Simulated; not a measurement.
# MnCu5: a trial structure relaxed, part 3 of 3

The task: take a trial cell of MnCu5 to zero force and stress.

DFT PBE, scalar-relativistic, plane waves, PAW. The steps go on from the part before.

## Step 5: Variant: ecutrho_ratio 4, mp_grid.grid [7, 7, 2]

Contents of input.yaml:

```yaml
crystal:
  lattice:
    - [2.6391252203, 0.0, 0.0]
    - [0.0, 2.6391252203, 0.0]
    - [0.0, 0.0, 10.6192340077]
  atoms:
    - { symbol: Mn, position: [0.5, 0.5, 0.5], spin: 3.5 }
    - { symbol: Cu, position: [0.0, 0.0, 0.0] }
    - { symbol: Cu, position: [0.5, 0.5, 0.1633244562] }
    - { symbol: Cu, position: [0.0, 0.0, 0.3281166398] }
    - { symbol: Cu, position: [0.0, 0.0, 0.6718833602] }
    - { symbol: Cu, position: [0.5, 0.5, 0.8366755438] }
basis:
  ecutwfc: 420
  ecutrho_ratio: 4
kpoints:
  mp_grid: { grid: [7, 7, 2] }
hamiltonian:
  xc: pbe
scf:
  occupations: { method: gaussian, width: 0.1 }
output:
  forces: true
  eigenvalues: true
  stress: true
magnetization:
  spin_polarized: true
```

Started as:

```
dft run input.yaml --threads 1 --pin off --max-ram 2560MiB --backend cpu --events-out ev --progress --plain --runs-dir out
```

The log of the run:

```text
Warning: RAYON_NUM_THREADS=1 ignored (pool sized by the plan → 1); use --threads N
Engine: dft, x86_64-unknown-linux-gnu
Pseudopotentials: kind: paw
Pseudopotential: Mn, paw, valence charge 15, recommended cutoff 420 eV (normal), Mn.paw
Pseudopotential: Cu, paw, valence charge 19, recommended cutoff 420 eV (normal), Cu.paw
Functional definition: PBE
  parameter kappa = 0.804
  parameter beta = 0.06672455060314922
  exchange = pbe_x(kappa = kappa, mu = beta*pi^2/3)
  correlation = pbe_c(beta = beta)
Crystal: 6 atoms, lattice volume = 73.963 Å³
Basis set: ecut = 420 eV, 1463 PW (Γ), exchange–correlation on 36×36×144 points (8 copies of the dense FFT grid, shifted against one another)
Bands: 69, of which v1, the nominal top of the filled ones, is band 55 counted from 1 (54 counted from 0)
Symmetry: 16 space group operations
Space group: P4/mmm (ITA 123), of the structure as read, at distance tolerance 4.2e-5 Å
Magnetic group: BNS 123.339 (UNI 999), of the structure as read, at distance tolerance 4.2e-5 Å
k-points: 20 of 98
Non-local potential: Mn, projectors of the file, l = 0: 3, l = 1: 2, l = 2: 3, l = 3: 1
Non-local potential: Cu, projectors of the file, l = 0: 3, l = 1: 2, l = 2: 3, l = 3: 1
PAW form: soft (Blöchl's): semilocal exchange-correlation on the pseudo side does not see the compensation charge
PAW one-centre angular grid: Mn, 590 points (default); XC on 64 Gauss nodes
PAW one-centre angular grid: Cu, 590 points (default); XC on 64 Gauss nodes
Initial density: superposition of atomic densities (chi_scale 0.1, normalization cell)
Starting moments: Σ|m| = 3.5 μB on 1 of 6 sites
Initial wavefunctions: pseudopotential atomic-orbital guess
Functional: x = pbe(κ = 0.804, μ = 0.2195149727645171), c = pbe(β = 0.06672455060314922)
SCF iter   1: F=—  HF=-37029.389261 eV  |F-HF|=—  |Δ(HF+E_count)|=         —  Δρ=1.63e-1 (↑1.36e-1 ↓1.63e-1)  dr2=5.84e1  dr2_m=5.31e-1  M=2.986 μB ∫|m|=3.159 μB  β_m=0.30  ethr=3.10e-3  ⟨swp⟩=4.7  Hψ=8455  notcnv=0  defer=42
Mixer restart at iter 1: flushing history
preconditioner: auto → Kerker (q_TF=auto, 2.915 Å⁻¹)  [metal: Δε(μ)=0.006 eV  Ē_g=8.701 eV  σ=0.100 eV  W_gap=0.03  n_scr=28 (ndim 8)  ℏωp=34.0 eV  f_vac=0.000  D(μ)=3.72/eV (n_scr^D=38)]
spin=Collinear: Kerker preconditioning applied to the charge; magnetization (m = ρ↑ − ρ↓) channel mixes plain (no charge-response kernel on spin).
SCF iter   2: F=—  HF=-37025.663916 eV  |F-HF|=—  |Δ(HF+E_count)|=    3.73e0  Δρ=2.49e-2 (↑2.02e-2 ↓2.49e-2)  dr2=4.88e0  dr2_m=7.75e-2  M=3.259 μB ∫|m|=3.386 μB  β_m=0.31  ethr=3.10e-3  ⟨swp⟩=3.0  Hψ=5969  notcnv=0  defer=272
SCF iter   3: F=—  HF=-37024.930226 eV  |F-HF|=—  |Δ(HF+E_count)|=   7.34e-1  Δρ=3.58e-2 (↑2.44e-2 ↓3.58e-2)  dr2=6.86e0  dr2_m=5.31e-2  M=3.271 μB ∫|m|=3.419 μB  β_m=0.41  ethr=3.10e-3  ⟨swp⟩=2.4  Hψ=4243  notcnv=0  defer=278
SCF iter   4: F=—  HF=-37024.194422 eV  |F-HF|=—  |Δ(HF+E_count)|=   7.36e-1  Δρ=1.02e-2 (↑9.08e-3 ↓1.02e-2)  dr2=1.98e0  dr2_m=2.54e-3  M=3.181 μB ∫|m|=3.383 μB  β_m=0.53  ethr=3.10e-3  ⟨swp⟩=2.1  Hψ=3162  notcnv=0  defer=278
SCF iter   5: F=—  HF=-37024.243596 eV  |F-HF|=—  |Δ(HF+E_count)|=   4.92e-2  Δρ=1.47e-2 (↑1.27e-2 ↓1.47e-2)  dr2=4.90e-1  dr2_m=9.23e-3  M=3.261 μB ∫|m|=3.465 μB  β_m=0.50  ethr=1.80e-3  ⟨swp⟩=2.2  Hψ=3446  notcnv=0  defer=265
SCF iter   6: F=—  HF=-37024.260367 eV  |F-HF|=—  |Δ(HF+E_count)|=   1.68e-2  Δρ=1.23e-2 (↑9.26e-3 ↓1.23e-2)  dr2=3.24e-1  dr2_m=2.81e-2  M=3.298 μB ∫|m|=3.510 μB  β_m=0.43  ethr=4.45e-4  ⟨swp⟩=2.1  Hψ=4249  notcnv=0  defer=265
SCF iter   7: F=—  HF=-37024.244883 eV  |F-HF|=—  |Δ(HF+E_count)|=   1.55e-2  Δρ=7.79e-3 (↑4.67e-3 ↓7.79e-3)  dr2=2.31e-2  dr2_m=2.47e-2  M=3.378 μB ∫|m|=3.581 μB  β_m=0.71  ethr=2.94e-4  ⟨swp⟩=2.0  Hψ=3398  notcnv=0  defer=261
SCF iter   8: F=—  HF=-37024.288484 eV  |F-HF|=—  |Δ(HF+E_count)|=   4.36e-2  Δρ=1.33e-2 (↑1.33e-2 ↓1.01e-2)  dr2=1.31e-1  dr2_m=4.75e-2  M=3.647 μB ∫|m|=3.849 μB  β_m=0.71  ethr=2.10e-5  ⟨swp⟩=2.0  Hψ=5294  notcnv=0  defer=259
SCF iter   9: F=—  HF=-37024.266511 eV  |F-HF|=—  |Δ(HF+E_count)|=   2.20e-2  Δρ=7.79e-3 (↑7.79e-3 ↓4.56e-3)  dr2=2.87e-2  dr2_m=1.77e-2  M=3.676 μB ∫|m|=3.886 μB  β_m=0.79  ethr=2.10e-5  ⟨swp⟩=2.0  Hψ=5400  notcnv=0  defer=257
SCF iter  10: F=—  HF=-37024.263996 eV  |F-HF|=—  |Δ(HF+E_count)|=   2.52e-3  Δρ=3.33e-3 (↑3.20e-3 ↓3.33e-3)  dr2=1.70e-2  dr2_m=2.27e-3  M=3.682 μB ∫|m|=3.904 μB  β_m=0.74  ethr=2.10e-5  ⟨swp⟩=2.1  Hψ=4786  notcnv=0  defer=255
SCF iter  11: F=—  HF=-37024.262529 eV  |F-HF|=—  |Δ(HF+E_count)|=   1.47e-3  Δρ=1.55e-3 (↑1.29e-3 ↓1.55e-3)  dr2=3.87e-3  dr2_m=5.46e-4  M=3.677 μB ∫|m|=3.899 μB  β_m=0.86  ethr=1.54e-5  ⟨swp⟩=2.4  Hψ=3783  notcnv=0  defer=255
SCF iter  12: F=—  HF=-37024.262904 eV  |F-HF|=—  |Δ(HF+E_count)|=   3.75e-4  Δρ=9.54e-4 (↑9.36e-4 ↓9.54e-4)  dr2=2.29e-3  dr2_m=7.97e-6  M=3.678 μB ∫|m|=3.905 μB  β_m=0.65  ethr=3.52e-6  ⟨swp⟩=2.0  Hψ=4219  notcnv=0  defer=255
SCF iter  13: F=—  HF=-37024.262487 eV  |F-HF|=—  |Δ(HF+E_count)|=   4.17e-4  Δρ=5.11e-4 (↑5.11e-4 ↓4.66e-4)  dr2=3.39e-5  dr2_m=1.51e-4  M=3.677 μB ∫|m|=3.906 μB  β_m=0.76  ethr=2.08e-6  ⟨swp⟩=2.0  Hψ=4205  notcnv=0  defer=255
SCF iter  14: F=—  HF=-37024.262483 eV  |F-HF|=—  |Δ(HF+E_count)|=   3.81e-6  Δρ=4.66e-4 (↑4.58e-4 ↓4.66e-4)  dr2=3.63e-5  dr2_m=1.34e-4  M=3.675 μB ∫|m|=3.901 μB  β_m=0.57  ethr=3.08e-8  ⟨swp⟩=2.0  Hψ=4815  notcnv=0  defer=255
SCF iter  15: F=—  HF=-37024.262476 eV  |F-HF|=—  |Δ(HF+E_count)|=   7.36e-6  Δρ=2.01e-4 (↑1.52e-4 ↓2.01e-4)  dr2=2.75e-5  dr2_m=1.65e-5  M=3.676 μB ∫|m|=3.903 μB  β_m=0.48  ethr=3.08e-8  ⟨swp⟩=2.0  Hψ=4442  notcnv=0  defer=255
SCF iter  16: F=—  HF=-37024.262493 eV  |F-HF|=—  |Δ(HF+E_count)|=   1.66e-5  Δρ=7.27e-5 (↑5.77e-5 ↓7.27e-5)  dr2=4.62e-6  dr2_m=1.99e-6  M=3.676 μB ∫|m|=3.904 μB  β_m=0.74  ethr=2.50e-8  ⟨swp⟩=1.6  Hψ=2987  notcnv=0  defer=255
SCF iter  17: F=—  HF=-37024.262493 eV  |F-HF|=—  |Δ(HF+E_count)|=   1.20e-7  Δρ=3.35e-5 (↑2.36e-5 ↓3.35e-5)  dr2=1.76e-6  dr2_m=3.16e-8  M=3.676 μB ∫|m|=3.904 μB  β_m=0.75  ethr=4.20e-9  ⟨swp⟩=2.0  Hψ=3647  notcnv=0  defer=255
SCF iter  18: F=—  HF=-37024.262493 eV  |F-HF|=—  |Δ(HF+E_count)|=   6.02e-8  Δρ=2.13e-5 (↑2.09e-5 ↓2.13e-5)  dr2=9.22e-7  dr2_m=4.63e-9  M=3.676 μB ∫|m|=3.904 μB  β_m=0.57  ethr=1.60e-9  ⟨swp⟩=2.0  Hψ=3852  notcnv=0  defer=255
SCF iter  19: F=-37024.262493 eV  HF=-37024.262493 eV  |F-HF|=7.89e-9  |Δ(HF+E_count)|=   1.45e-7  Δρ=3.06e-6 (↑2.71e-6 ↓3.06e-6)  dr2=1.36e-8  dr2_m=6.51e-10  M=3.676 μB ∫|m|=3.904 μB  ethr=9.09e-11  ⟨swp⟩=9.2  Hψ=14235  notcnv=0
SCF 1 converged in 19 iterations: F = -37024.262493 eV  dr2 = 1.36e-8
SCF converged after 19 iterations
Magnetization: 3.6762 μB (56.8381 up, 53.1619 down)
Absolute magnetization: 3.9133 μB (∫|ρ↑−ρ↓|, with the PAW one-centre terms)
Spin contamination: 0.2113 ħ² per cell (⟨S²⟩ above its minimum at these occupations)
Per-site moments (μB) at R_I (Å): [(3.3865938816930155, 1.0767830473745528), (0.005812937792795313, 1.050909395583527), (0.005079070600297063, 1.050909395583527), (0.0818519183064741, 1.0552967938621383), (0.081851918306474, 1.0552967938621383), (0.005079070600296727, 1.050909395583527)]
Free energy (F): -37024.262493 eV
Harris-Foulkes:  -37024.262493 eV  (|F-HF|=7.89e-9)
Internal energy: -37024.246530 eV  (E = F + TS)
E sigma→0 (E₀):  -37024.254511 eV
Entropy (-TS):   -0.015963 eV (-2.660 meV/atom)
Fermi energy:    16.359308 eV
--- Per-component energies (eV) ---
  E_band       = -2060.979150
  E_kinetic    = 1801.311705
  E_local      = -22901.168118  (includes V_loc(G=0)·N_el)
  E_nonlocal   = 2192.449957
  E_hartree    = 10062.889578
  E_xc         = -560.366879
  E_vxc        = -721.851938  (∫ρ·V_xc dr)
  E_paw        = -9614.793466  (= ΣΔE_a)
  E_vpaw       = -2557.492543  (= ΣTr[D̂ρ^β])
  E_aug_tail   = 0.001360  (compensation charges beyond the density's cutoff)
  E_ewald      = -18004.570667
  E_smearing   = -0.015963  (= −TS)
  E_closure    = 0.000000  (closes the sum)
  Σ components = -37024.262493   (vs F -37024.262493, Δ=0.00e0)
--- Forces (eV/Å), atoms counted from 1 ---
  atom   1  Mn     0.00000000    -0.00000000     0.00000000
  atom   2  Cu    -0.00000000     0.00000000     0.00000000
  atom   3  Cu     0.00000000     0.00000000     0.03560441
  atom   4  Cu     0.00000000     0.00000000     0.01017780
  atom   5  Cu     0.00000000     0.00000000    -0.01017780
  atom   6  Cu     0.00000000     0.00000000    -0.03560441
  max |Σ_I F_I| component: 2.58e-26 eV/Å
--- Stress (GPa, compression-positive) ---
        0.131323       0.000000       0.000000
        0.000000       0.131323       0.000000
        0.000000       0.000000       0.297612
  P = ⅓ Tr σ = 0.1868 GPa (1.868 kbar)
--- Band table (eV; the first three rows and the last of 40) ---
  k-point 0 ↑: bands = ["-96.4871", "-96.4870", "-96.2961", "-96.2885", "-96.2825", "-64.3156", "-53.8581", "-53.8581", "-53.8273", "-53.8273", "-53.8273", "-53.8273", "-53.6932", "-53.6631", "-53.6588", "-53.6588", "-53.6370", "-53.6370", "-53.6247", "-53.6242", "-53.6242", "-33.1628", "-32.9016", "-32.9016", "7.1262", "8.4193", "8.6704", "11.2225", "11.2380", "11.4863", "11.8787", "12.2237", "12.3013", "13.0146", "13.1807", "13.2018", "13.2018", "13.4219", "13.4219", "13.5400", "13.6142", "13.6142", "13.8295", "13.9198", "14.0109", "14.0526", "14.1463", "14.2022", "14.2022", "14.2431", "14.3853", "14.4842", "14.5450", "14.5450", "14.5551", "14.9256", "15.3850", "15.3850", "15.7275", "18.5296", "24.3871", "28.1394", "28.1394", "30.0478", "30.0478", "30.3790", "30.3790", "30.8599", "31.1132"]
  k-point 1 ↑: bands = ["-96.4871", "-96.4870", "-96.2961", "-96.2885", "-96.2825", "-64.3156", "-53.8581", "-53.8580", "-53.8273", "-53.8273", "-53.8273", "-53.8273", "-53.6931", "-53.6631", "-53.6588", "-53.6588", "-53.6370", "-53.6370", "-53.6247", "-53.6242", "-53.6242", "-33.1628", "-32.9016", "-32.9016", "7.3557", "7.6453", "9.9527", "10.1171", "11.4456", "11.5323", "11.9793", "11.9806", "12.5827", "12.7564", "13.2439", "13.2439", "13.3145", "13.3145", "13.3692", "13.4708", "13.6843", "13.7557", "13.7557", "13.9300", "13.9317", "13.9861", "14.0609", "14.0609", "14.1339", "14.1677", "14.3728", "14.3813", "14.5592", "14.6241", "14.6241", "15.3707", "15.3707", "15.7275", "16.6665", "17.0155", "26.6821", "26.7522", "28.5121", "28.5121", "28.8754", "28.8754", "32.3081", "32.3081", "32.6061"]
  k-point 2 ↑: bands = ["-96.4865", "-96.4865", "-96.2949", "-96.2880", "-96.2826", "-64.3112", "-53.8574", "-53.8573", "-53.8349", "-53.8348", "-53.8266", "-53.8266", "-53.6911", "-53.6749", "-53.6567", "-53.6544", "-53.6470", "-53.6366", "-53.6305", "-53.6253", "-53.6226", "-33.1587", "-32.9422", "-32.8983", "7.5892", "8.8308", "9.0951", "11.4816", "11.4944", "11.6868", "12.0070", "12.3118", "12.3983", "12.9866", "13.0613", "13.1188", "13.2779", "13.3724", "13.4961", "13.5315", "13.5504", "13.6008", "13.6877", "13.7113", "13.8301", "13.9578", "13.9616", "14.0396", "14.1350", "14.2349", "14.2492", "14.3665", "14.5146", "14.5342", "14.6510", "15.4072", "15.5831", "15.6519", "15.7747", "19.5894", "24.4868", "24.8586", "26.3074", "26.7876", "28.8157", "30.4546", "30.6042", "30.8002", "30.9844"]
  k-point 19 ↓: bands = ["-96.3380", "-96.3380", "-96.2818", "-96.2751", "-96.2751", "-60.5734", "-53.7270", "-53.7269", "-53.7266", "-53.7263", "-53.7108", "-53.7107", "-53.6911", "-53.6906", "-53.6657", "-53.6600", "-53.6509", "-53.6490", "-53.6443", "-53.6431", "-53.6414", "-29.4986", "-29.4977", "-29.4315", "11.6064", "11.7202", "11.8832", "11.9774", "12.1054", "12.1310", "12.3035", "12.3141", "12.3629", "12.7084", "12.7851", "13.1797", "13.1956", "13.2707", "14.0013", "14.1385", "14.1714", "14.2371", "14.2830", "14.4341", "14.4855", "14.5885", "14.5927", "14.5995", "14.6654", "15.4326", "15.5469", "16.4489", "17.4656", "17.6692", "18.5548", "18.6057", "18.9769", "19.9606", "20.9612", "21.0257", "22.7675", "23.1133", "23.1752", "23.4829", "24.2220", "24.4819", "25.1897", "25.6688", "25.7033"]
```

Run time: 40 s. Hardware: 1 thread of Intel Xeon at 2.50GHz (Skylake/Cascade Lake), shared host; peak memory 0.49 GiB.

| run | ending | energy change | pressure (GPa) | gap (eV) | abs. moment (μB) | force (eV/Å) | cycles | time |
| --- | --- | --- | --- | --- | --- | --- | --- | --- |
| step 4 | converged | 0 | 0.0 | 0.00 | 3.88 | 0.00 | - | 18 min |
| variant | converged | -4.6 meV/atom | 0.2 | 0.00 | 3.91 | 0.04 | 19 | 40 s |

Changing the k-point mesh moves the energy by -4.6 meV/atom, and the largest force goes from 0.00 to 0.04 eV/Å. Sampling errors of the energy have no fixed sign. The variant is not converged in its settings.

## Step 6: Results

This closing draws on all 3 parts. Changes of volume or cell count from the first structure of part 1.

| quantity | value |
| --- | --- |
| symmetry at the end (tolerance 0.05 Å) | space group P4/mmm (No. 123) |
| conventional cell | a = 2.639 Å, b = 2.639 Å, c = 10.619 Å, α = 90.00°, β = 90.00°, γ = 90.00° |
| volume | 12.33 Å³/atom |
| energy over the elements | +0.08 eV/atom |
| gap on the mesh | none (metal) |
| total moment | 3.62 μB/cell |

The space group P4/mmm (No. 123) is kept, and the volume per atom shrinks by 3.7 % from the first guess. With a positive formation energy it can't be a ground state. No finished test with a distortion of lower symmetry is shown, so the end may be a saddle point. Other magnetic orders were not searched.
